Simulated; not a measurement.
**LiAcO2 (NaFeO2 type): a single-point run**

Wanted: a converged single-point run for LiAcO2 (NaFeO2 type), and a check of what comes out. The structure is shown as the input types it.

Program: an electronic-structure code. Level of theory: Kohn-Sham DFT, with the functional, basis and potentials that each input names (as first typed). These are calculated values, not measurements.

**1. Starting point**

Symmetry: R-3m, No. 166, trigonal system. Conventional cell: a = 3.790 Å, b = 3.790 Å, c = 15.479 Å, α = 90.00°, β = 90.00°, γ = 120.00°. Li (site symmetry -3m) has 6 O at 2.56 Å as nearest neighbours. Ac (site symmetry -3m) is surrounded by 6 O at 2.52 Å. O (site symmetry 3m) is surrounded by 3 Ac at 2.52 Å and 3 Li at 2.56 Å.

As a file:

```cif
data_structure
_symmetry_space_group_name_H-M 'P 1'
_symmetry_Int_Tables_number 1
_cell_length_a 5.6044
_cell_length_b 5.6044
_cell_length_c 5.6044
_cell_angle_alpha 39.525
_cell_angle_beta 39.525
_cell_angle_gamma 39.525
_cell_volume 64.18
loop_
_atom_site_label
_atom_site_type_symbol
_atom_site_fract_x
_atom_site_fract_y
_atom_site_fract_z
_atom_site_occupancy
Li1 Li 0.50000 0.50000 0.50000 1
Ac1 Ac 0.00000 0.00000 0.00000 1
O1 O 0.25222 0.25222 0.25222 1
O2 O 0.74778 0.74778 0.74778 1
```

**2. The calculation**

input.yaml reads:

```yaml
crystal:
  lattice:
    - [1.894962294902, 1.094056990904, 5.159587757501]
    - [-1.894962294902, 1.094056990904, 5.159587757501]
    - [0.0, -2.188113982293, 5.159587757398]
  atoms:
    - { symbol: Li, position: [0.5, 0.5, 0.5] }
    - { symbol: Ac, position: [0.0, 0.0, 0.0] }
    - { symbol: O, position: [0.2522208462, 0.2522208462, 0.2522208462] }
    - { symbol: O, position: [0.7477791538, 0.7477791538, 0.7477791538] }
basis:
  ecutwfc: 600
  ecutrho_ratio: 5
kpoints:
  mp_grid: { grid: [8, 8, 8] }
hamiltonian:
  xc: pbe
  hubbard: { sites: [{ species: Ac, l: f, u_eff: 20.0 }] }
scf:
  occupations: { method: gaussian, width: 0.05 }
  max_iter: 50
output:
  forces: true
  stress: true
```

On the command line:

```bash
dft run input.yaml --threads 2 --pin off --max-ram 3072MiB --backend cpu --events-out ev --progress --plain --runs-dir out
```

**Question.** How will this run end, and is anything wrong with its input?

The program finished normally. That alone doesn't make the input a sound one.

The suspect setting: hamiltonian.hubbard.sites is [{species: Ac, l: f, u_eff: 20.0}]. The U is far outside the few eV that correlated shells need; it reshapes the shell's occupations.

Run again and compare: delete hamiltonian.hubbard.sites.

Time and hardware: the run behind this (4 atoms in its input) took 4.2 s on 2 threads of Intel Xeon 6975P-C (Granite Rapids), with a peak memory of 0.72 GiB. The host was shared with other jobs. The program was a development build.
